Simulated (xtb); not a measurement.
**C3H6Br− (SMILES C[C-](C)Br) at GFN2-xTB**

Aim: the vertical singlet–triplet gap of C3H6Br− at GFN2-xTB, from 2 runs. 

The calculation is run with xtb 6.7.1.

4 further runs of the same task are left out: 4 set aside as unsound or not needed.

### 1 The system as given

C3H6Br− has 10 atoms, charge -1, and is taken as a singlet. SMILES: `C[C-](C)Br`. The coordinates come from a GFN2-xTB relaxation.

Bond lengths: C1–C2 1.526 Å, C2–C3 1.526 Å, C2–Br4 2.103 Å, C1–H5 1.098 Å, C1–H6 1.106 Å, C1–H7 1.094 Å, C3–H8 1.107 Å, C3–H9 1.094 Å, C3–H10 1.098 Å. Some angles: C1–C2–C3 108.0°, C1–C2–Br4 103.9°, C3–C2–Br4 103.9°, C2–C1–H5 107.5°, C2–C1–H6 115.8°, C2–C1–H7 110.8°, C2–C3–H8 115.8°, C2–C3–H9 110.8°, C2–C3–H10 107.5°, H5–C1–H6 107.0°.

### 2 Energy and gradient at GFN2-xTB

Input file geom.xyz:

```xyz
10
C3H6Br
C     -0.508150     0.953660    -0.634410
C      0.174460    -0.411200    -0.651310
C      0.792780    -0.645880     0.724020
Br    -1.424730    -1.774730    -0.724180
H      0.279820     1.717890    -0.655280
H     -1.141060     1.165350     0.247890
H     -1.124050     1.090710    -1.527660
H      0.143360    -0.416490     1.590150
H      1.131830    -1.680690     0.826030
H      1.675750     0.001380     0.804720
```

Command:

```
$ xtb geom.xyz --grad --chrg -1 -u 0 --gfn 2 > geom.out
```

The log of the run:

```text
* xtb version 6.7.1
[...]
          :  # basis functions                  28          :
[...]
          :  # electrons                        26          :
[...]
          :  Hamiltonian                  GFN2-xTB          :
[...]
          :  net charge                         -1          :
          :  unpaired electrons                  0          :
[...]
   *** convergence criteria satisfied after 12 iterations ***
[...]
         ::                     SUMMARY                     ::
         :::::::::::::::::::::::::::::::::::::::::::::::::::::
         :: total energy             -13.715143676188 Eh    ::
         :: gradient norm              0.000658188751 Eh/a0 ::
         :: HOMO-LUMO gap              3.613899779400 eV    ::
         ::.................................................::
         :: SCC energy               -13.838830399211 Eh    ::
         :: -> isotropic ES            0.123106010170 Eh    ::
         :: -> anisotropic ES         -0.000660894861 Eh    ::
         :: -> anisotropic XC         -0.003913287576 Eh    ::
         :: -> dispersion             -0.006616253818 Eh    ::
         :: repulsion energy           0.123686723023 Eh    ::
         :: add. restraining           0.000000000000 Eh    ::
         :: total charge              -1.000000000000 e     ::
         :::::::::::::::::::::::::::::::::::::::::::::::::::::
[...]
        13        2.0000           -0.1194364              -3.2500 (HOMO)
        14                          0.0133720               0.3639 (LUMO)
[...]
     #   Z          covCN         q      C6AA      α(0)
     1   6 C        3.811    -0.033    21.159     6.548
     2   6 C        2.835    -0.183    32.792     9.384
     3   6 C        3.811    -0.033    21.158     6.547
     4  35 Br       1.006    -0.510   199.690    22.785
     5   1 H        0.924    -0.047     4.027     3.138
     6   1 H        0.922    -0.048     4.050     3.147
     7   1 H        0.924    -0.024     3.520     2.934
     8   1 H        0.922    -0.048     4.052     3.148
     9   1 H        0.924    -0.025     3.521     2.934
    10   1 H        0.924    -0.047     4.027     3.138
[...]
     #   Z sym  total        # sym  WBO       # sym  WBO       # sym  WBO
 ---------------------------------------------------------------------------
     1   6 C    3.971 --     2 C    1.019     7 H    0.989     5 H    0.978
                             6 H    0.972
     2   6 C    2.902 --     3 C    1.019     1 C    1.019     4 Br   0.819
     3   6 C    3.971 --     2 C    1.019     9 H    0.989    10 H    0.978
                             8 H    0.972
     4  35 Br   0.855 --     2 C    0.819
     5   1 H    0.998 --     1 C    0.978
     6   1 H    0.998 --     1 C    0.972
     7   1 H    0.999 --     1 C    0.989
     8   1 H    0.998 --     3 C    0.972
     9   1 H    0.999 --     3 C    0.989
    10   1 H    0.998 --     3 C    0.978
 ---------------------------------------------------------------------------
[...]
molecular dipole:
                 x           y           z       tot (Debye)
 q only:        1.211       1.639       0.769
   full:        1.588       2.559       1.492       8.543
molecular quadrupole (traceless):
[...]
          | TOTAL ENERGY              -13.715143676188 Eh   |
          | GRADIENT NORM               0.000658188751 Eh/α |
          | HOMO-LUMO GAP               3.613899779400 eV   |
           -------------------------------------------------
[...]
```

Standard error:

```text
normal termination of xtb
```

Wall time 0.03 s (1 thread of Intel Xeon Platinum 8488C (Sapphire Rapids), shared host).

### 3 The triplet

Input file .CHRG:

```
-1
```

Input file .UHF:

```
2
```

Input file struc.tmol:

```
$coord
     -0.960264330229      1.802156216011     -1.198861150724  c
      0.329681619702     -0.777055382446     -1.230797522230  c
      1.498137077081     -1.220536309373      1.368199508752  c
     -2.692349501538     -3.353753645157     -1.368501864931  br
      0.528783164193      3.246341612233     -1.238299734945  h
     -2.156290891765      2.202192339333      0.468444209033  h
     -2.124146650386      2.061143181391     -2.886859011546  h
      0.270911137226     -0.787052033645      3.004947997074  h
      2.138848719635     -3.176043800397      1.560970470725  h
      3.166708553342      0.002607822052      1.520700407009  h
$end
```

Command:

```
$ xtb struc.tmol --json --gfn2 --grad -P 1 > out.txt
```

The log of the run, shortened:

```text
* xtb version 6.7.1
[...]
          :  # basis functions                  28          :
[...]
          :  # electrons                        26          :
[...]
          :  Hamiltonian                  GFN2-xTB          :
[...]
          :  net charge                         -1          :
          :  unpaired electrons                  2          :
[...]
   *** convergence criteria satisfied after 14 iterations ***
[...]
         ::                     SUMMARY                     ::
         :::::::::::::::::::::::::::::::::::::::::::::::::::::
         :: total energy             -13.580761623212 Eh    ::
         :: gradient norm              0.126320364568 Eh/a0 ::
         :: HOMO-LUMO gap              7.123507357847 eV    ::
         ::.................................................::
         :: SCC energy               -13.704448346232 Eh    ::
         :: -> isotropic ES            0.130861555350 Eh    ::
         :: -> anisotropic ES         -0.000377930253 Eh    ::
         :: -> anisotropic XC         -0.015073818097 Eh    ::
         :: -> dispersion             -0.006484688054 Eh    ::
         :: repulsion energy           0.123686723020 Eh    ::
         :: add. restraining           0.000000000000 Eh    ::
         :: total charge              -0.999999999999 e     ::
         :::::::::::::::::::::::::::::::::::::::::::::::::::::
[...]
        14        1.0000            0.0123193               0.3352 (HOMO)
        15                          0.2741033               7.4587 (LUMO)
[...]
molecular dipole:
                 x           y           z       tot (Debye)
 q only:        1.347       1.875       0.917
   full:        2.373       3.065       1.335      10.420
molecular quadrupole (traceless):
[...]
          | TOTAL ENERGY              -13.580761623212 Eh   |
          | GRADIENT NORM               0.126320364568 Eh/α |
          | HOMO-LUMO GAP               7.123507357847 eV   |
           -------------------------------------------------
[...]
```

Standard error:

```text
normal termination of xtb
```

Run time: 0.03 s. Hardware: 1 thread of Intel Xeon Platinum 8488C (Sapphire Rapids), shared host.

### 4 Outcome

At GFN2-xTB:

| quantity | value |
| --- | --- |
| singlet: total energy | -13.71514 Eh |
| singlet: HOMO energy | -3.25 eV |
| singlet: LUMO energy | 0.36 eV |
| singlet: HOMO–LUMO gap | 3.61 eV |
| singlet: dispersion energy | -17.37 kJ/mol |
| singlet: largest force on an atom | 0.021 eV/Å |
| singlet: mean polarisability (D4 model) | 63.7 bohr³ |
| triplet: total energy | -13.58076 Eh |
| triplet: HOMO energy (partly filled) | 0.34 eV |
| triplet: LUMO energy | 7.46 eV |
| triplet: dispersion energy | -17.03 kJ/mol |
| triplet: largest force on an atom | 4.326 eV/Å |
| triplet: mean polarisability (D4 model) | 63.3 bohr³ |
| vertical energy of the triplet above the singlet | 3.657 eV |

What this shows: The method runs without spin polarisation, so open shells lack the exchange term that lowers high spin: such gaps come out too high and can have the wrong sign. At this shape the triplet lies 3.66 eV (353 kJ/mol) above the singlet. For an anion a state so high probably lies above electron detachment. Mulliken charges (singlet) run from -0.51 on Br4 to -0.02 on H7. Mulliken charges (triplet) run from -0.59 on Br4 to -0.02 on H7. The HOMO (triplet) lies at positive energy, 0.34 eV: the electron is unbound at this level or held by a compact basis; values depend on the basis.
